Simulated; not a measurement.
# C2H6OSeSi: single point from an input written key by key

A script is to give a single point from an input written key by key; the system is C2H6OSeSi. SMILES: [SiH3]OC1C[Se]1.

All numbers are computed with an electronic-structure code, driven from Python. Level of theory: MP2/def2-SVP.

## Step 1: Starting point

Bond lengths: Si1–O2 1.729 Å, O2–C3 1.378 Å, C3–C4 1.495 Å, C3–Se5 1.988 Å, C4–Se5 1.920 Å, Si1–H6 1.534 Å, Si1–H7 1.456 Å, Si1–H8 1.417 Å, C3–H9 1.150 Å, C4–H10 1.143 Å, C4–H11 1.061 Å. Angles (14 of 20 angles, heavy atoms first): Si1–O2–C3 105.1°, O2–C3–C4 118.4°, O2–C3–Se5 111.6°, C4–C3–Se5 65.1°, C3–C4–Se5 69.9°, C3–Se5–C4 45.0°, O2–Si1–H6 105.6°, O2–Si1–H7 109.4°, O2–Si1–H8 110.5°, O2–C3–H9 118.9°, C4–C3–H9 118.4°, Se5–C3–H9 110.7°, C3–C4–H10 108.2°, C3–C4–H11 114.0°.

No structure file is read: the coordinates are typed or built in the script.

## Step 2: The script

The input, c2h6osesi.py:

```python
"""C2H6OSeSi through the session interface."""

import dft as az
import numpy as np

DECK = """
crystal:
  periodic: [false, false, false]
  atoms:
    - { symbol: Si, position_ang: [-1.5184, -0.5694, 0.6111] }
    - { symbol: O, position_ang: [-0.4832, 0.815, 0.5806] }
    - { symbol: C, position_ang: [0.7723, 0.3181, 0.3038] }
    - { symbol: C, position_ang: [1.278, 0.4033, -1.1008] }
    - { symbol: Se, position_ang: [2.0812, 1.777, -0.0263] }
    - { symbol: H, position_ang: [-2.9365, -0.0206, 0.8168] }
    - { symbol: H, position_ang: [-1.4823, -1.2302, -0.6854] }
    - { symbol: H, position_ang: [-1.1664, -1.4288, 1.6809] }
    - { symbol: H, position_ang: [1.2204, -0.4802, 0.9998] }
    - { symbol: H, position_ang: [0.4272, 0.7827, -1.7634] }
    - { symbol: H, position_ang: [1.8731, -0.424, -1.3966] }
basis:
  gaussian: { orbitals: def2-SVP }
correlation:
  method: mp2
output:
  forces: true
accuracy: medium
scf:
  lower_state_search: "off"
"""

session = az.Session.from_yaml(DECK)
rep = session.plan(threads=1).execute().report

for key in ("converged", "free_energy_ev", "reference_energy_ev", "n_frozen", "n_occupied", "n_virtual"):
    print(f"{key:22s} {rep[key]}")
symbols = ["Si", "O", "C", "C", "Se", "H", "H", "H", "H", "H", "H"]
print("correlation energy", round(rep["free_energy_ev"] - rep["reference_energy_ev"], 5), "eV")
cluster = rep["correlation"].get("coupled_cluster")
if cluster:
    print("cycles", cluster["cycles"], " T1 diagnostic", round(cluster["t1_diagnostic"], 4), " largest double", round(cluster["largest_double"], 4))

print("forces (eV/A)")
for symbol, f in zip(symbols, rep["forces_ev_ang"]):
    print(f"  {symbol:2s} {f[0]:9.4f} {f[1]:9.4f} {f[2]:9.4f}")
charges = rep["charge_distribution"]
dipole = np.array(charges["dipole_moment_e_ang"]) * 4.803205
print("dipole (D): {:.3f} {:.3f} {:.3f}, length {:.3f}".format(*dipole, np.linalg.norm(dipole)))
print("atom  Mulliken   Lowdin")
for symbol, m, l in zip(symbols, charges["mulliken_charges_e"], charges["lowdin_charges_e"]):
    print(f"{symbol:4s} {m:9.3f} {l:8.3f}")
```

## Step 3: The run

Launch:

```sh
$ python c2h6osesi.py
```

The program printed:

```text
converged              True
free_energy_ev         -77365.38033478508
reference_energy_ev    -77343.60060119616
n_frozen               17
n_occupied             [20, 20]
n_virtual              [85, 85]
correlation energy -21.77973 eV
forces (eV/A)
  Si   -1.8296    2.3675   -0.4154
  O    -0.6910   -1.7780    0.1333
  C     1.8023    0.5142    0.4976
  C    -2.9221    0.6936    0.2300
  Se    0.6180    0.2680    0.3479
  H     0.9211   -0.3788   -0.0602
  H     0.1845   -0.3472   -0.3749
  H     0.4473   -0.8873    0.9475
  H    -0.7941    0.9652   -0.8725
  H     1.4443   -0.6643    0.4139
  H     0.8191   -0.7530   -0.8470
dipole (D): -0.786 -2.734 -0.367, length 2.869
atom  Mulliken   Lowdin
Si       0.715    0.405
O       -0.482   -0.019
C        0.000   -0.165
C       -0.053   -0.089
Se      -0.094    0.118
H       -0.121   -0.096
H       -0.128   -0.103
H       -0.128   -0.103
H        0.106    0.026
H        0.105    0.032
H        0.081   -0.004
```

Run time: 7.4 s. Hardware: 1 thread of Arm Neoverse V2, shared host; peak memory 0.38 GiB.

Lines on the test bed's own set-up are left out of the output.

## Step 4: The run's own record

From the engine's report, whether the script printed it or not:

```csv
item,value
SCF cycles in all,15
orbitals (without the frozen core),105
total energy (eV),-77365.38033
```

## Step 5: Again, from the shell

Run from a file, the same calculation prints its log.

The input, input.yaml:

```yaml
crystal:
  periodic: [false, false, false]
  atoms:
    - { symbol: Si, position_ang: [-1.5184, -0.5694, 0.6111] }
    - { symbol: O, position_ang: [-0.4832, 0.815, 0.5806] }
    - { symbol: C, position_ang: [0.7723, 0.3181, 0.3038] }
    - { symbol: C, position_ang: [1.278, 0.4033, -1.1008] }
    - { symbol: Se, position_ang: [2.0812, 1.777, -0.0263] }
    - { symbol: H, position_ang: [-2.9365, -0.0206, 0.8168] }
    - { symbol: H, position_ang: [-1.4823, -1.2302, -0.6854] }
    - { symbol: H, position_ang: [-1.1664, -1.4288, 1.6809] }
    - { symbol: H, position_ang: [1.2204, -0.4802, 0.9998] }
    - { symbol: H, position_ang: [0.4272, 0.7827, -1.7634] }
    - { symbol: H, position_ang: [1.8731, -0.424, -1.3966] }
basis:
  gaussian: { orbitals: def2-SVP }
correlation:
  method: mp2
output:
  forces: true
accuracy: medium
scf:
  lower_state_search: "off"
```

Launch:

```sh
$ dft run input.yaml --threads 1 --pin off --max-ram 4096MiB --backend cpu --events-out ev --progress --plain --runs-dir out
```

The program printed:

```text
Warning: RAYON_NUM_THREADS=1 ignored (pool sized by the plan → 1); use --threads N
Engine: dft, aarch64-unknown-linux-gnu
Functional definition: HF
  exchange = exact_x
  correlation = 0
these checks for a lower state are left out or cut short: starts, cluster_reference, orbital_swaps, neighbouring_geometries, increment
1205 factors; integrals over basis functions are off by at most 1.1e-3 eV
mean field evaluation 1: about -77340.9428 eV, gradient 3.1e1 eV
mean field evaluation 2: about -77341.0068 eV, gradient 3.1e1 eV
mean field evaluation 4: about -77343.5471 eV, gradient 4.1e0 eV
mean field evaluation 8: about -77343.6002 eV, gradient 2.6e-1 eV
mean field -77343.60060120 eV, -2842.3248967185 hartree, gradient 8.6e-6 eV, S^2 0.000000; 0 other end points of the search recorded, 0 dependent functions left out
17 core orbitals not correlated: weight in the atoms' cores, before any rotation towards them, 1.000 or more for the frozen orbitals, at most 0.000 for the correlated occupied ones
reference -77343.60060120 eV, -2842.3248967185 hartree; 20, 20 occupied and 85, 85 virtual orbitals, 1205 factors
second order -21.77973359 eV of doubles, -0.00000000 eV of singles
the calculation of the forces begins
Total energy: -77365.38033479 eV, -2843.1252871651 hartree
Atom 0 at    -1.518400    -0.569400     0.611100 Å, force    -1.829589     2.367489    -0.415435 eV/Å
Atom 1 at    -0.483200     0.815000     0.580600 Å, force    -0.690958    -1.778010     0.133270 eV/Å
Atom 2 at     0.772300     0.318100     0.303800 Å, force     1.802260     0.514238     0.497554 eV/Å
Atom 3 at     1.278000     0.403300    -1.100800 Å, force    -2.922074     0.693587     0.230037 eV/Å
Atom 4 at     2.081200     1.777000    -0.026300 Å, force     0.617975     0.267957     0.347908 eV/Å
Atom 5 at    -2.936500    -0.020600     0.816800 Å, force     0.921131    -0.378753    -0.060249 eV/Å
Atom 6 at    -1.482300    -1.230200    -0.685400 Å, force     0.184524    -0.347161    -0.374872 eV/Å
Atom 7 at    -1.166400    -1.428800     1.680900 Å, force     0.447319    -0.887277     0.947459 eV/Å
Atom 8 at     1.220400    -0.480200     0.999800 Å, force    -0.794075     0.965165    -0.872532 eV/Å
Atom 9 at     0.427200     0.782700    -1.763400 Å, force     1.444349    -0.664250     0.413904 eV/Å
Atom 10 at     1.873100    -0.424000    -1.396600 Å, force     0.819138    -0.752984    -0.847043 eV/Å
Dipole moment:    -0.163617    -0.569302    -0.076347 e Å
Checks for a lower state left out: starts, cluster_reference, orbital_swaps, neighbouring_geometries, increment
```

Run time: 7.2 s. Hardware: 1 thread of Arm Neoverse V2, shared host; peak memory 0.32 GiB.

Script and command line differ by 0.000 meV in the energy.

## Step 6: Summary of results

| quantity | value |
| --- | --- |
| total energy | -77365.3803 eV |
| largest force | 3.021 eV/Å |
| dipole moment | 2.87 D |

What this shows: Forces reach 3.02 eV/Å, so the atoms aren't at rest. Notes:
- The geometry is a force-field or estimated start, not a minimum of this method, and the basis set is short of its limit.
- The Löwdin charges here are taken after orthogonalising the functions within each atom; they differ from plain Löwdin charges, and their signs can be unphysical.
